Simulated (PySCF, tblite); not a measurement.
# C3H9AsSi: geometry, infrared bands and NMR shifts

Wanted: the infrared bands and NMR shifts of C3H9AsSi (`[AsH2]C[C@@H]1C[SiH2]1`), by calculation.

The runs use tblite 0.8.0 and PySCF 2.14.0, with density-fitted response routines of our own; the level of theory stands in each step. All values are computed, except where a source is named. Atoms count from 0, in the outputs and in this text.

**1. The starting structure**

14 atoms, charge 0, multiplicity 1; geometry from: force field or distance geometry start.

Bonds of the start (Å): As0–C1 1.98, C1–C2 1.51, C2–C3 1.50, C3–Si4 1.90, Si4–C2 1.90, As0–H5 1.57, As0–H6 1.57, C1–H7 1.11, C1–H8 1.12, C2–H9 1.10, C3–H10 1.10, C3–H11 1.12, Si4–H12 1.47, Si4–H13 1.48.

**2. Optimising the geometry with GFN2-xTB**

What the job is given:

```
{"job": {"kind": "relax", "xc": "GFN2-xTB", "basis": "xTB"}, "charge": 0, "multiplicity": 1}
As     2.544700     0.295100     0.586300
C      0.844900    -0.720800     0.469600
C     -0.024400    -0.195700    -0.647300
C     -0.937300     0.938000    -0.299500
Si    -1.847400    -0.718400    -0.507000
H      1.803700     1.679000     0.495800
H      2.779800     0.229500    -0.960100
H      1.104200    -1.782000     0.274800
H      0.345000    -0.678400     1.467200
H      0.369500    -0.175700    -1.679200
H     -1.104800     1.654600    -1.115800
H     -0.882600     1.280200     0.762400
H     -2.332100    -1.167900     0.809600
H     -2.663800    -0.637900    -1.733600
```

Command:

```
$ OMP_NUM_THREADS=1 python probes_run.py task.json out
```

The driver reads the jobs from task.json and runs them one after another.

Output:

```text
step      E/eV     max force
  0    -408.83887    1.314
  1    -408.94293    0.802
  2    -409.07692    0.723
  3    -409.10286    0.471
  4    -409.14200    0.556
  5    -409.16103    0.586
  6    -409.18074    0.332
  7    -409.19064    0.263
  8    -409.19978    0.299
  9    -409.20733    0.308
 10    -409.21455    0.221
 11    -409.21956    0.163
 12    -409.22211    0.111
 13    -409.22322    0.093
 14    -409.22386    0.075
 15    -409.22434    0.074
 16    -409.22475    0.056
 17    -409.22502    0.044
 18    -409.22519    0.039
 19    -409.22535    0.039
 20    -409.22554    0.041
 21    -409.22575    0.038
 22    -409.22592    0.034
 23    -409.22606    0.036
 24    -409.22626    0.040
 25    -409.22657    0.056
 26    -409.22698    0.065
 27    -409.22736    0.049
 28    -409.22762    0.035
 29    -409.22781    0.036
 30    -409.22798    0.031
 31    -409.22815    0.040
 32    -409.22830    0.042
 33    -409.22841    0.032
 34    -409.22848    0.022
 35    -409.22853    0.017
 36    -409.22857    0.016
 37    -409.22861    0.021
 38    -409.22867    0.024
 39    -409.22872    0.018
 40    -409.22876    0.014
 41    -409.22879    0.012
 42    -409.22882    0.022
 43    -409.22887    0.025
 44    -409.22892    0.017
 45    -409.22895    0.011
 46    -409.22896    0.011
 47    -409.22897    0.011
 48    -409.22899    0.014
 49    -409.22902    0.014
 50    -409.22904    0.011
 51    -409.22905    0.011
 52    -409.22907    0.014
 53    -409.22909    0.015
 54    -409.22912    0.016
 55    -409.22914    0.013
 56    -409.22916    0.013
 57    -409.22918    0.014
 58    -409.22920    0.010
 59    -409.22921    0.010
```

Step by step: (not every step is listed)

| step | energy from step 0 (eV) | largest force (eV/Å) |
| --- | --- | --- |
| 0 | 0.0000 | 1.3145 |
| 1 | -0.1041 | 0.8018 |
| 2 | -0.2380 | 0.7230 |
| 3 | -0.2640 | 0.4709 |
| 4 | -0.3031 | 0.5557 |
| 5 | -0.3222 | 0.5864 |
| 6 | -0.3419 | 0.3323 |
| 7 | -0.3518 | 0.2630 |
| 8 | -0.3609 | 0.2994 |
| 12 | -0.3832 | 0.1113 |
| 16 | -0.3859 | 0.0558 |
| 20 | -0.3867 | 0.0408 |
| 24 | -0.3874 | 0.0399 |
| 28 | -0.3888 | 0.0345 |
| 32 | -0.3894 | 0.0422 |
| 36 | -0.3897 | 0.0159 |
| 40 | -0.3899 | 0.0140 |
| 44 | -0.3901 | 0.0171 |
| 48 | -0.3901 | 0.0145 |
| 52 | -0.3902 | 0.0138 |
| 54 | -0.3903 | 0.0158 |
| 55 | -0.3903 | 0.0127 |
| 56 | -0.3903 | 0.0130 |
| 57 | -0.3903 | 0.0141 |
| 58 | -0.3903 | 0.0105 |
| 59 | -0.3903 | 0.0098 |

Distances of close pairs at the start and the end, largest changes first:

| bond | before (Å) | after (Å) | change (Å) |
| --- | --- | --- | --- |
| As0–H5 | 1.572 | 1.501 | -0.072 |
| As0–H6 | 1.566 | 1.504 | -0.062 |
| C2–C3 | 1.497 | 1.532 | +0.036 |
| C3–H11 | 1.117 | 1.084 | -0.033 |
| Si4–H13 | 1.476 | 1.451 | -0.025 |
| C1–H8 | 1.117 | 1.095 | -0.022 |
| Si4–H12 | 1.473 | 1.452 | -0.021 |
| C3–Si4 | 1.901 | 1.882 | -0.020 |

The next job starts from the end point, and lists it.

**3. Vibrational analysis with GFN2-xTB**

What the job is given:

```
{"job": {"kind": "ir", "xc": "GFN2-xTB", "basis": "xTB"}, "charge": 0, "multiplicity": 1}
As     2.501765     0.365268     0.596203
C      0.862957    -0.754888     0.443279
C     -0.095008    -0.281644    -0.612350
C     -0.922473     0.966905    -0.289901
Si    -1.955434    -0.593921    -0.483970
H      1.775302     1.666747     0.420835
H      2.777014     0.349037    -0.881959
H      1.189729    -1.781970     0.241251
H      0.375429    -0.763532     1.423373
H      0.350583    -0.278149    -1.604543
H     -0.942819     1.740581    -1.045816
H     -0.760877     1.381801     0.698429
H     -2.439489    -1.239262     0.723432
H     -2.717357    -0.777444    -1.705190
```

Output:

```text
mode    cm-1     km/mol
  1      87.2      0.20
  2     138.7      0.34
  3     143.4      0.17
  4     214.9      0.93
  5     347.8      1.72
  6     443.5      2.93
  7     461.5     52.37
  8     528.4    136.31
  9     572.1     46.78
 10     627.2      0.38
 11     694.5     27.00
 12     727.2    102.81
 13     732.9     46.33
 14     738.8     75.26
 15     782.4     16.83
 16     858.8     43.02
 17     914.4     32.82
 18     960.3     57.51
 19    1016.4    145.01
 20    1036.3      0.69
 21    1067.3     19.94
 22    1142.9     19.49
 23    1180.7      3.55
 24    1214.6      7.06
 25    1316.7      6.30
 26    1437.1      0.51
 27    1456.4      0.28
 28    1915.7    765.41
 29    1938.4    577.31
 30    2354.7    153.33
 31    2367.1    444.41
 32    2895.3     62.11
 33    2925.2     49.40
 34    2979.7     41.80
 35    3027.0     31.52
 36    3055.0     34.29
```

Which atoms move in the most intense modes:

| cm⁻¹ | km/mol | atoms |
| --- | --- | --- |
| 528 | 136.3 | H12 46 %, H13 41 %, Si4 10 % |
| 727 | 102.8 | H12 43 %, H13 35 %, C3 10 % |
| 739 | 75.3 | Si4 34 %, C3 21 %, C2 19 % |
| 1016 | 145.0 | H5 48 %, H6 48 % |
| 1916 | 765.4 | H6 95 % |
| 1938 | 577.3 | H5 95 % |
| 2355 | 153.3 | H12 81 %, H13 16 % |
| 2367 | 444.4 | H13 80 %, H12 15 % |

**4. Shielding tensors: PBE0/pcSseg-1**

Settings changed since step 3:

```diff
@@ -1,2 +1,2 @@
-{"job": {"kind": "ir", "xc": "GFN2-xTB", "basis": "xTB"}, "charge": 0, "multiplicity": 1}
+{"job": {"kind": "nmr", "xc": "PBE0", "basis": "pcSseg-1"}, "charge": 0, "multiplicity": 1}
 As     2.501765     0.365268     0.596203
```

Method: GIAO PBE0/pcSseg-1 NMR shielding, non-relativistic, gas phase.

Output:

```text
coarse grid: 51536 points
cycle   1  E = -2644.1849714947  dE = -4.590e-01  |g| = 7.633e-01  |ddm| = 3.417e+00
cycle   2  E = -2644.1295050290  dE =  5.547e-02  |g| = 7.453e-01  |ddm| = 1.070e+00
cycle   3  E = -2644.2287741577  dE = -9.927e-02  |g| = 2.050e-01  |ddm| = 8.877e-01
cycle   4  E = -2644.2405592211  dE = -1.179e-02  |g| = 4.149e-02  |ddm| = 2.409e-01
cycle   5  E = -2644.2408111186  dE = -2.519e-04  |g| = 8.392e-03  |ddm| = 3.585e-02
cycle   6  E = -2644.2408264809  dE = -1.536e-05  |g| = 2.449e-03  |ddm| = 1.084e-02
cycle   7  E = -2644.2408278749  dE = -1.394e-06  |g| = 6.843e-04  |ddm| = 2.590e-03
final grid: 106976 points
cycle   8  E = -2644.2407623865  dE = -3.458e-08  |g| = 9.466e-04  |ddm| = 2.407e-03
cycle   9  E = -2644.2407622297  dE =  1.568e-07  |g| = 1.307e-03  |ddm| = 2.121e-03
cycle  10  E = -2644.2407625727  dE = -3.430e-07  |g| = 7.765e-05  |ddm| = 1.138e-03
cycle  11  E = -2644.2407625741  dE = -1.456e-09  |g| = 1.880e-05  |ddm| = 1.041e-04
cycle  12  E = -2644.2407625742  dE = -8.367e-11  |g| = 4.134e-06  |ddm| = 2.186e-05
converged SCF energy = -2644.2407625742

GIAO shielding tensors (ppm)
atom      isotropic    diamagn.    paramagn.     s11        s22        s33       span
  0 As    1646.314    2875.057   -1228.743   1419.756   1579.646   1939.539    519.783
  1 C      158.525     245.607     -87.082    143.509    152.491    179.576     36.067
  2 C      168.880     252.425     -83.545    136.971    161.769    207.899     70.928
  3 C      183.038     253.290     -70.252    149.483    188.569    211.061     61.578
  4 Si     483.773     881.552    -397.779    392.231    406.586    652.503    260.272
  5 H       28.201      29.754      -1.553     20.577     26.624     37.403     16.826
  6 H       28.844      29.649      -0.805     22.440     25.094     38.998     16.557
  7 H       29.376      29.724      -0.349     22.371     29.207     36.549     14.178
  8 H       30.910      31.003      -0.093     24.232     32.033     36.467     12.234
  9 H       30.552      32.742      -2.190     24.736     29.335     37.584     12.848
 10 H       30.777      31.005      -0.228     25.509     26.396     40.425     14.916
 11 H       31.574      32.042      -0.468     26.643     29.608     38.470     11.826
 12 H       29.248      30.427      -1.179     23.803     27.846     36.096     12.293
 13 H       28.830      30.070      -1.240     23.505     25.932     37.053     13.548
```

It took 33 s on 1 thread of Arm Neoverse N1, shared host; peak memory 0.81 GiB.

The references, computed at this level on geometries of the same kind, shield at (ppm): 1H TMS 31.72, 13C TMS 186.9, 29Si TMS 349.2, 75As AsH3 1989. Their shielding less the atom's gives the shift. The references are single molecules in the gas phase. Shifts against hydride references such as AlH4− lie on their own scale. Atoms listed in one row are averaged.

| atoms | environment | σ (ppm) | δ (ppm) |
| --- | --- | --- | --- |
| C1 | sp3 CH2 bonded to As | 158.5 | 28.4 |
| C2 | three-membered-ring carbon | 168.9 | 18.0 |
| C3 | three-membered-ring carbon | 183.0 | 3.9 |
| H5, H6 | hydrogen on an arsenic bonded to C | 28.52 | 3.19 |
| H13 | hydrogen on a silicon bonded to 2 C, in a 3-membered ring | 28.83 | 2.89 |
| H12 | hydrogen on a silicon bonded to 2 C, in a 3-membered ring | 29.25 | 2.47 |
| H7 | hydrogen on an sp3 CH2 bonded to As | 29.38 | 2.34 |
| H9 | hydrogen on a three-membered-ring carbon | 30.55 | 1.17 |
| H10 | hydrogen on a three-membered-ring carbon | 30.78 | 0.94 |
| H8 | hydrogen on an sp3 CH2 bonded to As | 30.91 | 0.81 |
| H11 | hydrogen on a three-membered-ring carbon | 31.57 | 0.14 |
| As0 | arsenic bonded to C, 2 H | 1646 | 342 |
| Si4 | silicon bonded to 2 C, 2 H, in a 3-membered ring | 483.8 | -134.6 |

Charges from the same density, by scheme (e):

| atoms | Mulliken | IAO | Hirshfeld | ESP fit |
| --- | --- | --- | --- | --- |
| As0 | -0.01 | 0.20 | 0.11 | -0.25 |
| C1 | -0.31 | -0.41 | -0.12 | 0.01 |
| C2 | -0.43 | -0.34 | -0.12 | -0.36 |
| C3 | -0.41 | -0.52 | -0.17 | -0.54 |
| Si4 | 0.50 | 0.61 | 0.29 | 0.16 |

Mayer bond orders: As0–C1 0.99, C1–C2 1.01, C2–C3 0.88, C3–Si4 0.96, Si4–C2 0.92.

Ring of atoms C2, C3, Si4: NICS(0) -28.2, NICS(1) -8.4, NICS(1)zz -16.6 ppm (means of both faces).

In rings of three or four atoms NICS is ruled by the nearby σ bonds, so it says little on aromaticity.

**5. Results**

```
                                                              quantity                                               value
                             strongest single infrared mode (GFN2-xTB)                               1916 cm⁻¹, 765 km/mol
                                          zero-point energy (GFN2-xTB)                                       63.3 kcal/mol
                                13C shifts against TMS (PBE0/pcSseg-1)                                 28.4, 18.0, 3.9 ppm
1H shifts against TMS (PBE0/pcSseg-1, means over atoms taken as alike)  3.19, 2.89, 2.47, 2.34, 1.17, 0.94, 0.81, 0.14 ppm
                              75As shifts against AsH3 (PBE0/pcSseg-1)                                             342 ppm
                               29Si shifts against TMS (PBE0/pcSseg-1)                                          -134.6 ppm
```

What this shows: Relaxing lowered the energy by 0.390 eV in 59 steps; the close pair that moved most is As0–H5, from 1.572 to 1.501 Å. No mode is imaginary among the 36: a minimum at this level. The strongest single mode, at 1916 cm⁻¹, moves mainly H6. GFN2-xTB is a fitted tight-binding method: band positions and strengths are rough. Its intensities can rank the bands wrongly. At PBE0/pcSseg-1: The largest span, 520 ppm, is at As0, where the paramagnetic term is -1229 ppm. Spin-orbit coupling is left out, which matters for shieldings and couplings at and beside the heavy atoms.
